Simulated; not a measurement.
# interstitial H in Ge: molecular dynamics

Aim: see whether the interstitial stays in its void or moves on. The start is relaxed first. Runs: 130 steps of 0.75 fs at constant energy, with velocities drawn for 2400 K; 260 steps of 0.5 fs at constant energy, with velocities drawn for 1680 K. The host cell (diamond) has 16 atoms; the extra atom is the last.

Program: an electronic-structure code. Level of theory: DFT PBE+D3(BJ), plane waves, PAW, scalar-relativistic, no spin polarisation. These are calculated values, not measurements.

### Step 1. The system as given

The cell holds 17 atoms (Ge16H): a = 8.004 Å, b = 8.004 Å, c = 8.004 Å, α = 60.00°, β = 60.00°, γ = 60.00°.

The coordinates stand in the first input below.

### Step 2. Relaxing the start

The input, input.yaml:

```yaml
crystal:
  lattice:
    - [0.0, 5.66, 5.66]
    - [5.66, 0.0, 5.66]
    - [5.66, 5.66, 0.0]
  atoms:
    - { symbol: Ge, position: [0.0, 0.0, 0.0] }
    - { symbol: Ge, position: [0.125, 0.125, 0.125] }
    - { symbol: Ge, position: [0.0, 0.0, 0.5] }
    - { symbol: Ge, position: [0.125, 0.125, 0.625] }
    - { symbol: Ge, position: [0.0, 0.5, 0.0] }
    - { symbol: Ge, position: [0.125, 0.625, 0.125] }
    - { symbol: Ge, position: [0.0, 0.5, 0.5] }
    - { symbol: Ge, position: [0.125, 0.625, 0.625] }
    - { symbol: Ge, position: [0.5, 0.0, 0.0] }
    - { symbol: Ge, position: [0.625, 0.125, 0.125] }
    - { symbol: Ge, position: [0.5, 0.0, 0.5] }
    - { symbol: Ge, position: [0.625, 0.125, 0.625] }
    - { symbol: Ge, position: [0.5, 0.5, 0.0] }
    - { symbol: Ge, position: [0.625, 0.625, 0.125] }
    - { symbol: Ge, position: [0.5, 0.5, 0.5] }
    - { symbol: Ge, position: [0.625, 0.625, 0.625] }
    - { symbol: H, position: [0.2512578, 0.2594233, 0.2473825] }
basis:
  ecutwfc: 420.0
kpoints:
  mp_grid: { grid: [2, 2, 2] }
hamiltonian:
  xc: pbe
  dispersion: d3bj
  pseudopotentials: { kind: paw, paw: { folder: soft_1 } }
scf:
  occupations: { method: fermi_dirac, width: 0.05 }
  lower_state_search: "off"
relax:
  f_tol: 0.08
  max_steps: 25
  adjacent_minimum: "off"
```

On the command line:

```sh
dft run input.yaml --threads 2 --pin off --max-ram 5120MiB --backend cpu --events-out ev --progress --plain --runs-dir out
```

Output, shortened:

```text
Warning: RAYON_NUM_THREADS=2 ignored (pool sized by the plan → 2); use --threads N
[...]
Pseudopotentials: kind: paw
Pseudopotential: Ge, paw, valence charge 14, recommended cutoff 420 eV (normal), <dir>
Pseudopotential: H, paw, valence charge 1, recommended cutoff 420 eV (normal), <dir>
Functional definition: PBE
[...]
Crystal: 17 atoms, lattice volume = 362.643 Å³
Basis set: ecut = 420 eV, 7119 PW (Γ), exchange–correlation on 108×108×108 points (8 copies of the dense FFT grid, shifted against one another)
Bands: 135, of which v1, the nominal top of the filled ones, is band 113 counted from 1 (112 counted from 0)
Symmetry: 1 space group operations
Space group: P1 (ITA 1), of the structure as read, at distance tolerance 7.1e-5 Å
k-points: 8
[...]
SCF iter   1: F=—  HF=-68737.346388 eV  |F-HF|=—  |Δ(HF+E_count)|=         —  Δρ=3.87e-2  dr2=4.86e0  ethr=3.10e-3  ⟨swp⟩=6.0  Hψ=3856  notcnv=0  defer=1
[...]
relax step   1: F+E_penalty+E_count = -68736.84590400 eV  Δ(F+E_penalty+E_count) = +0.000e0 eV  max|allowed force component| = 2.672e-1 eV/Å  Δτ_max = 0.0000 Å  (8 SCF iters, dr2 threshold 1.00e-4 eV, accepted)
[...]
relax step   3: F+E_penalty+E_count = -68736.87651739 eV  Δ(F+E_penalty+E_count) = -9.914e-4 eV  max|allowed force component| = 1.026e-2 eV/Å  Δτ_max = 0.0081 Å  (5 SCF iters, accepted)
[...]
relax step   4: F+E_penalty+E_count = -68736.87684518 eV  Δ(F+E_penalty+E_count) = -3.278e-4 eV  max|allowed force component| = 1.806e-2 eV/Å  Δτ_max = 0.0071 Å  (5 SCF iters, accepted)
```

### Step 3. More of the same log: start relaxed

The log, continued:

```text
preconditioner: auto → LDOS  [insulator: Δε(μ)=0.262 eV  Ē_g=22.420 eV  σ=0.050 eV  W_gap=0.64  n_scr=112 (ndim 8)  ℏωp=29.2 eV  f_vac=0.076  D(μ)=3.53/eV (n_scr^D=14)  ε∞_Penn≈2.7  β→1.0]
relax step   5: F+E_penalty+E_count = -68736.87739824 eV  Δ(F+E_penalty+E_count) = -5.531e-4 eV  max|allowed force component| = 2.613e-2 eV/Å  Δτ_max = 0.0109 Å  (5 SCF iters, accepted)
preconditioner: auto → LDOS  [insulator: Δε(μ)=0.244 eV  Ē_g=22.415 eV  σ=0.050 eV  W_gap=0.61  n_scr=112 (ndim 8)  ℏωp=29.2 eV  f_vac=0.076  D(μ)=3.53/eV (n_scr^D=14)  ε∞_Penn≈2.7  β→1.0]
relax step   6: F+E_penalty+E_count = -68736.88153128 eV  Δ(F+E_penalty+E_count) = -4.133e-3 eV  max|allowed force component| = 5.485e-2 eV/Å  Δτ_max = 0.0414 Å  (7 SCF iters, accepted)
preconditioner: auto → LDOS  [insulator: Δε(μ)=0.199 eV  Ē_g=22.416 eV  σ=0.050 eV  W_gap=0.53  n_scr=112 (ndim 8)  ℏωp=29.2 eV  f_vac=0.076  D(μ)=3.52/eV (n_scr^D=14)  ε∞_Penn≈2.7  β→1.0]
relax step   7: F+E_penalty+E_count = -68736.89866501 eV  Δ(F+E_penalty+E_count) = -1.713e-2 eV  max|allowed force component| = 1.148e-1 eV/Å  Δτ_max = 0.0749 Å  (9 SCF iters, accepted)
preconditioner: auto → LDOS  [metal: Δε(μ)=0.030 eV  Ē_g=22.415 eV  σ=0.050 eV  W_gap=0.15  n_scr=112 (ndim 8)  ℏωp=29.2 eV  f_vac=0.074  D(μ)=3.79/eV (n_scr^D=14)  β→1.0]
relax step   8: F+E_penalty+E_count = -68736.93950455 eV  Δ(F+E_penalty+E_count) = -4.084e-2 eV  max|allowed force component| = 1.822e-1 eV/Å  Δτ_max = 0.1450 Å  (8 SCF iters, dr2 threshold 1.32e-5 eV, accepted)
preconditioner: auto → LDOS  [metal: Δε(μ)=0.118 eV  Ē_g=22.398 eV  σ=0.050 eV  W_gap=0.47  n_scr=112 (ndim 8)  ℏωp=29.2 eV  f_vac=0.071  D(μ)=5.11/eV (n_scr^D=26)  β→1.0]
relax step   9: F+E_penalty+E_count = -68736.99496200 eV  Δ(F+E_penalty+E_count) = -5.546e-2 eV  max|allowed force component| = 2.551e-1 eV/Å  Δτ_max = 0.1951 Å  (8 SCF iters, dr2 threshold 3.32e-5 eV, accepted)
preconditioner: auto → LDOS  [insulator: Δε(μ)=0.218 eV  Ē_g=22.364 eV  σ=0.050 eV  W_gap=0.68  n_scr=112 (ndim 8)  ℏωp=29.2 eV  f_vac=0.068  D(μ)=4.41/eV (n_scr^D=14)  ε∞_Penn≈2.7  β→1.0]
relax step  10: F+E_penalty+E_count = -68737.02882031 eV  Δ(F+E_penalty+E_count) = -3.386e-2 eV  max|allowed force component| = 2.499e-1 eV/Å  Δτ_max = 0.1870 Å  (7 SCF iters, dr2 threshold 6.51e-5 eV, accepted)
preconditioner: auto → LDOS  [insulator: Δε(μ)=0.266 eV  Ē_g=22.395 eV  σ=0.050 eV  W_gap=0.56  n_scr=112 (ndim 8)  ℏωp=29.2 eV  f_vac=0.069  D(μ)=6.19/eV (n_scr^D=26)  ε∞_Penn≈2.7  β→1.0]
relax step  11: F+E_penalty+E_count = -68737.01036746 eV  Δ(F+E_penalty+E_count) = +1.845e-2 eV  max|allowed force component| = 4.061e-1 eV/Å  Δτ_max = 0.2000 Å  (6 SCF iters, dr2 threshold 5.99e-5 eV, rejected (line search))
preconditioner: auto → LDOS  [insulator: Δε(μ)=0.169 eV  Ē_g=22.385 eV  σ=0.050 eV  W_gap=0.60  n_scr=112 (ndim 8)  ℏωp=29.2 eV  f_vac=0.066  D(μ)=4.73/eV (n_scr^D=14)  ε∞_Penn≈2.7  β→1.0]
relax step  12: F+E_penalty+E_count = -68737.04889719 eV  Δ(F+E_penalty+E_count) = -2.008e-2 eV  max|allowed force component| = 1.411e-1 eV/Å  Δτ_max = 0.0957 Å  (11 SCF iters, accepted)
preconditioner: auto → LDOS  [insulator: Δε(μ)=0.144 eV  Ē_g=22.380 eV  σ=0.050 eV  W_gap=0.54  n_scr=112 (ndim 8)  ℏωp=29.2 eV  f_vac=0.068  D(μ)=4.66/eV (n_scr^D=14)  ε∞_Penn≈2.7  β→1.0]
relax step  13: F+E_penalty+E_count = -68737.05633476 eV  Δ(F+E_penalty+E_count) = -7.438e-3 eV  max|allowed force component| = 4.457e-2 eV/Å  Δτ_max = 0.0733 Å  (9 SCF iters, accepted)
Free energy (F): -68737.056335 eV
Harris-Foulkes:  -68737.056335 eV  (|F-HF|=5.17e-8)
[...]
Internal energy: -68737.019520 eV  (E = F + TS)
E sigma→0 (E₀):  -68737.037928 eV
Entropy (-TS):   -0.036814 eV (-2.166 meV/atom)
Fermi energy:    8.329888 eV
--- Per-component energies (eV) ---
  E_band       = -2381.554290
  E_kinetic    = 1502.059658
  E_local      = -35872.223515  (includes V_loc(G=0)·N_el)
  E_nonlocal   = 3486.174750
  E_hartree    = 17112.480474
  E_xc         = -1154.985814
  E_vxc        = -1052.948812  (∫ρ·V_xc dr)
  E_paw        = -32216.700782  (= ΣΔE_a)
  E_vpaw       = -4669.575969  (= ΣTr[D̂ρ^β])
  E_aug_tail   = -0.000670  (compensation charges beyond the density's cutoff)
  E_ewald      = -21588.948051
  E_disp       = -4.875571  (pairwise vdW)
  E_smearing   = -0.036814  (= −TS)
  E_closure    = -0.000000  (closes the sum)
  Σ components = -68737.056335   (vs F -68737.056335, Δ=0.00e0)
--- Forces (eV/Å), atoms counted from 1 ---
  atom   1  Ge    -0.02389901     0.02324933    -0.02927408
  atom   2  Ge     0.04457231     0.01176678     0.04044968
  atom   3  Ge     0.00710707    -0.01018436    -0.02557846
  atom   4  Ge    -0.01245424    -0.04317454     0.03806789
  atom   5  Ge    -0.01097133     0.02322282    -0.01043913
  atom   6  Ge     0.01482741    -0.01614666     0.02343438
  atom   7  Ge    -0.02056442     0.00975008    -0.00807145
  atom   8  Ge    -0.01002080     0.01301861     0.01368861
  atom   9  Ge    -0.01838425    -0.01460721     0.00498580
  atom  10  Ge     0.03612594    -0.03720770    -0.01781691
  atom  11  Ge     0.01375507     0.01814599     0.00713128
  atom  12  Ge     0.00031200     0.00071357     0.00241522
  atom  13  Ge    -0.00040511     0.00153924    -0.00776090
  atom  14  Ge     0.01487315     0.01351996    -0.00790255
  atom  15  Ge     0.00140124    -0.00373197    -0.00444522
  atom  16  Ge    -0.01180774    -0.01589581    -0.00916586
  atom  17  H     -0.02444622     0.02599837    -0.00971274
  max |Σ_I F_I| component: 2.35e-5 eV/Å
--- Relaxed structure (13 steps of the walk, 12 accepted, 0 SCFs on fresh bases) ---
  F+E_penalty+E_count = -68737.05633476 eV   max|allowed force component| = 4.457e-2 eV/Å
  atoms:
    - { symbol: Ge, position: [0.018986360162415717, -0.054498255585030866, 0.017981785243630803] }
    - { symbol: Ge, position: [0.11494578381504032, 0.12486343169963134, 0.1138827123899587] }
    - { symbol: Ge, position: [-0.002272415969315201, 0.021612642957195515, 0.4905378128531907] }
    - { symbol: Ge, position: [0.11500611662401417, 0.12476716850609715, 0.6467294770809373] }
    - { symbol: Ge, position: [-0.009830330707722545, 0.5044544430110006, -0.010246101076476805] }
    - { symbol: Ge, position: [0.16261735213923276, 0.5105739154293096, 0.16350621219500455] }
    - { symbol: Ge, position: [-0.009705605356480795, 0.5042735376368302, 0.5158600342127733] }
    - { symbol: Ge, position: [0.11864207865348048, 0.6464340879373882, 0.6175403075036616] }
    - { symbol: Ge, position: [0.4916341778766846, 0.020916166616025716, -0.003129432110909214] }
    - { symbol: Ge, position: [0.6475163554904366, 0.12407549866502449, 0.11442908637029758] }
    - { symbol: Ge, position: [0.4916654002449658, 0.020805944381410202, 0.49102857925600607] }
    - { symbol: Ge, position: [0.6206280891395908, 0.14010960897227792, 0.6198133194376712] }
    - { symbol: Ge, position: [0.5153356395162358, 0.5032745102895553, -0.009149980214692377] }
    - { symbol: Ge, position: [0.6178826474397117, 0.6457671586173312, 0.11811698331814746] }
    - { symbol: Ge, position: [0.49544507045113695, 0.515180427796477, 0.4948712557349797] }
    - { symbol: Ge, position: [0.6180257429519819, 0.6456660335923662, 0.6185373221402253] }
    - { symbol: H, position: [0.24473533752859056, 0.26114697947710885, 0.24707312566559347] }
```

It took 3.7 min on 2 threads of Arm Neoverse N1, shared host; peak memory 0.99 GiB.

Relaxation path:

| step | energy from step 1 (eV/cell) | largest force component (eV/Å) |
| --- | --- | --- |
| 1 | 0.0000 | 0.2672 |
| 2 | -0.0296 | 0.0506 |
| 3 | -0.0306 | 0.0103 |
| 4 | -0.0309 | 0.0181 |
| 5 | -0.0315 | 0.0261 |
| 6 | -0.0356 | 0.0549 |
| 7 | -0.0528 | 0.1148 |
| 8 | -0.0936 | 0.1822 |
| 9 | -0.1491 | 0.2551 |
| 10 | -0.1829 | 0.2499 |
| 11x | -0.1645 | 0.4061 |
| 12 | -0.2030 | 0.1411 |
| 13 | -0.2104 | 0.0446 |

Step 1 is the start. 1 step was tried and not accepted (11; marked x where the table lists them).

Largest move: Ge6, 0.75 Å.

### Step 4. Run 1

130 steps of 0.75 fs at constant energy, with velocities drawn for 2400 K, from the relaxed start.

The input, input.yaml:

```yaml
crystal:
  lattice:
    - [0.0, 5.66, 5.66]
    - [5.66, 0.0, 5.66]
    - [5.66, 5.66, 0.0]
  atoms:
    - { symbol: Ge, position: [0.01898636, -0.05449826, 0.01798179] }
    - { symbol: Ge, position: [0.11494578, 0.12486343, 0.11388271] }
    - { symbol: Ge, position: [-0.00227242, 0.02161264, 0.49053781] }
    - { symbol: Ge, position: [0.11500612, 0.12476717, 0.64672948] }
    - { symbol: Ge, position: [-0.00983033, 0.50445444, -0.0102461] }
    - { symbol: Ge, position: [0.16261735, 0.51057392, 0.16350621] }
    - { symbol: Ge, position: [-0.00970561, 0.50427354, 0.51586003] }
    - { symbol: Ge, position: [0.11864208, 0.64643409, 0.61754031] }
    - { symbol: Ge, position: [0.49163418, 0.02091617, -0.00312943] }
    - { symbol: Ge, position: [0.64751636, 0.1240755, 0.11442909] }
    - { symbol: Ge, position: [0.4916654, 0.02080594, 0.49102858] }
    - { symbol: Ge, position: [0.62062809, 0.14010961, 0.61981332] }
    - { symbol: Ge, position: [0.51533564, 0.50327451, -0.00914998] }
    - { symbol: Ge, position: [0.61788265, 0.64576716, 0.11811698] }
    - { symbol: Ge, position: [0.49544507, 0.51518043, 0.49487126] }
    - { symbol: Ge, position: [0.61802574, 0.64566603, 0.61853732] }
    - { symbol: H, position: [0.24473534, 0.26114698, 0.24707313] }
basis:
  ecutwfc: 420.0
kpoints:
  mp_grid: { grid: [2, 2, 2] }
hamiltonian:
  xc: pbe
  dispersion: d3bj
  pseudopotentials: { kind: paw, paw: { folder: soft_1 } }
scf:
  occupations: { method: fermi_dirac, width: 0.05 }
  lower_state_search: "off"
md:
  timestep: 0.75
  n_steps: 130
  ensemble: nve
  temperature: 2400.0
  initial_velocities: maxwell_boltzmann
  seed: 768509
```

On the command line:

```sh
dft run input.yaml --threads 2 --pin off --max-ram 5120MiB --backend cpu --events-out ev --progress --plain --runs-dir out
```

Output, shortened:

```text
Warning: md: disabling space-group detection — thermal motion breaks the input geometry's symmetry, so no spatial operation reduces the k-mesh or symmetrises the density; time reversal is kept, so that k and −k are solved as one point where they differ and the mesh holds both, and exact [...]
Warning: RAYON_NUM_THREADS=2 ignored (pool sized by the plan → 2); use --threads N
[...]
[... 4 set-up lines as earlier in the session ...]
[...]
[... 1 set-up line as earlier in the session ...]
k-points: 8
[...]
SCF iter   1: F=—  HF=-68737.552210 eV  |F-HF|=—  |Δ(HF+E_count)|=         —  Δρ=3.85e-2  dr2=4.53e0  ethr=3.10e-3  ⟨swp⟩=5.9  Hψ=3886  notcnv=0
[...]
md step     0: t =     0.00 fs  T =  2400.0 K  F+E_penalty+E_count = -68737.05633478 eV  E_kin = 4.963584 eV  conserved = -68732.09275082 eV  (10 SCF iters)
[...]
md step     3: t =     2.25 fs  T =  2346.8 K  F+E_penalty+E_count = -68736.94455872 eV  E_kin = 4.853642 eV  conserved = -68732.09091671 eV  (9 SCF iters, 3 dispersion substeps)
md step     4: t =     3.00 fs  T =  2314.6 K  F+E_penalty+E_count = -68736.87749444 eV  E_kin = 4.786919 eV  conserved = -68732.09057503 eV  (8 SCF iters, 3 dispersion substeps)
```

### Step 5. The output, continued: dynamics from the start

The log, continued, shortened:

```text
md step     5: t =     3.75 fs  T =  2280.0 K  F+E_penalty+E_count = -68736.80574977 eV  E_kin = 4.715381 eV  conserved = -68732.09036895 eV  (6 SCF iters, 3 dispersion substeps)
[...]
md step    14: t =    10.50 fs  T =  1956.8 K  F+E_penalty+E_count = -68736.13683848 eV  E_kin = 4.046951 eV  conserved = -68732.08988769 eV  (3 SCF iters, 3 dispersion substeps)
[...]
md step    23: t =    17.25 fs  T =  1689.5 K  F+E_penalty+E_count = -68735.58620254 eV  E_kin = 3.494202 eV  conserved = -68732.09200087 eV  (4 SCF iters, 3 dispersion substeps)
[...]
WARN: dispersion: an atom stands within reach of a switch of its C6 between two reference coordination numbers of its element: through that C6 alone, e_disp changes by 0.025 eV or more while the distances to its neighbours run over a stretch of 0.05 Å that contains this geometry (sites [...]
  atom   1  Ge    -0.13731723    -0.72143635     0.75609750
  atom   2  Ge     0.18011801    -0.52677528    -0.69456362
  atom   3  Ge     0.97261305     0.05361956     0.78426658
  atom   4  Ge     0.11815262     0.10268944    -0.28592227
  atom   5  Ge     0.22788236     0.45542672     0.70068429
  atom   6  Ge    -0.98894610    -0.53571391    -0.77298438
  atom   7  Ge     0.83745407     0.63046594    -0.03973827
  atom   8  Ge    -0.46517292     0.14444824    -1.49570899
[...]
--- MD trajectory: 130 steps, t = 0.0 → 97.5 fs ---
  final state: T = 1096.3 K   F+E_penalty+E_count = -68734.35713978 eV   E_kin = 2.267251 eV
  conserved energy: peak-to-peak 5.297e-3 eV (3.116e-4 eV/atom) over 97.5 fs
```

Wall time 30 min (2 threads of Arm Neoverse N1, shared host); peak memory 1.2 GiB.

### Step 6. What the atoms did

The trajectory, every 6 steps (energies from step 0); msd is the mean square displacement from the start, the centre of mass held:

| time (fs) | T (K) | potential energy change (meV/atom) | total energy change (meV/atom) | msd H (Å²) | msd Ge (Å²) |
| --- | --- | --- | --- | --- | --- |
| 0.0 | 2400 | 0.0 | 0.00 | 0.000 | 0.000 |
| 4.5 | 2244 | 19.1 | 0.15 | 0.089 | 0.002 |
| 9.0 | 2023 | 46.0 | 0.17 | 0.175 | 0.006 |
| 13.5 | 1839 | 68.4 | 0.16 | 0.128 | 0.013 |
| 18.0 | 1639 | 92.6 | 0.02 | 0.081 | 0.022 |
| 22.5 | 1308 | 133.0 | 0.23 | 0.091 | 0.032 |
| 27.0 | 1222 | 143.4 | 0.12 | 0.013 | 0.042 |
| 31.5 | 1005 | 170.0 | 0.19 | 0.069 | 0.053 |
| 36.0 | 931 | 178.9 | 0.19 | 0.084 | 0.064 |
| 40.5 | 1006 | 169.8 | 0.17 | 0.016 | 0.074 |
| 45.0 | 1077 | 161.0 | 0.01 | 0.039 | 0.084 |
| 49.5 | 1071 | 161.8 | 0.12 | 0.078 | 0.095 |
| 54.0 | 1180 | 148.6 | 0.13 | 0.009 | 0.105 |
| 58.5 | 1140 | 153.5 | 0.18 | 0.090 | 0.116 |
| 63.0 | 1158 | 151.2 | 0.17 | 0.182 | 0.127 |
| 67.5 | 1217 | 144.0 | 0.16 | 0.263 | 0.139 |
| 72.0 | 1262 | 138.6 | 0.13 | 0.416 | 0.151 |
| 76.5 | 1195 | 146.8 | 0.16 | 0.645 | 0.164 |
| 81.0 | 1184 | 148.1 | 0.16 | 0.752 | 0.177 |
| 85.5 | 1231 | 142.3 | 0.14 | 0.707 | 0.191 |
| 90.0 | 1185 | 148.0 | 0.16 | 0.639 | 0.205 |
| 94.5 | 1126 | 155.2 | 0.17 | 0.530 | 0.220 |
| 97.5 | 1096 | 158.8 | 0.17 | 0.421 | 0.231 |

time (fs), T (K) and a bar:
```
      0.0       2400 ##############################
      4.5       2244 ###########################
      8.2       2059 #######################
     12.8       1867 ###################
     17.2       1690 ###############
     21.0       1362 #########
     25.5       1291 #######
     30.0       1064 ##
     33.8        947 
     38.2        953 
     42.8       1073 ###
     46.5       1021 ##
     51.0       1156 ####
     54.8       1171 #####
     59.2       1138 ####
     63.8       1167 #####
     67.5       1217 ######
     72.0       1262 #######
     76.5       1195 #####
     80.2       1171 #####
     84.8       1232 ######
     89.2       1195 #####
     93.0       1144 ####
     97.5       1096 ###
```

Pair distribution over the second half of the run:

| r (Å) | g Ge–Ge | g Ge–H |
| --- | --- | --- |
| 0.68 | 0.00 | 0.00 |
| 0.84 | 0.00 | 0.00 |
| 1.00 | 0.00 | 0.00 |
| 1.16 | 0.00 | 0.00 |
| 1.32 | 0.00 | 0.04 |
| 1.48 | 0.00 | 0.48 |
| 1.64 | 0.00 | 0.93 |
| 1.80 | 0.00 | 1.78 |
| 1.96 | 0.00 | 1.89 |
| 2.12 | 0.00 | 0.71 |
| 2.28 | 0.92 | 0.32 |
| 2.44 | 4.48 | 0.80 |
| 2.60 | 1.61 | 1.60 |
| 2.76 | 0.49 | 2.51 |
| 2.92 | 0.06 | 2.62 |
| 3.08 | 0.16 | 1.37 |

First peaks of g(r) that rise above 1 (not always the tallest), and, where a minimum follows, the mean number of second-named atoms round a first-named one up to the next minimum:

| pair | peak (Å) | height | minimum (Å) | neighbours |
| --- | --- | --- | --- | --- |
| Ge–Ge | 2.44 | 4.5 | - | - |
| Ge–H | 1.88 | 2.3 | 2.20 | 0.1 |

(Part 1 of 3 ends here.)
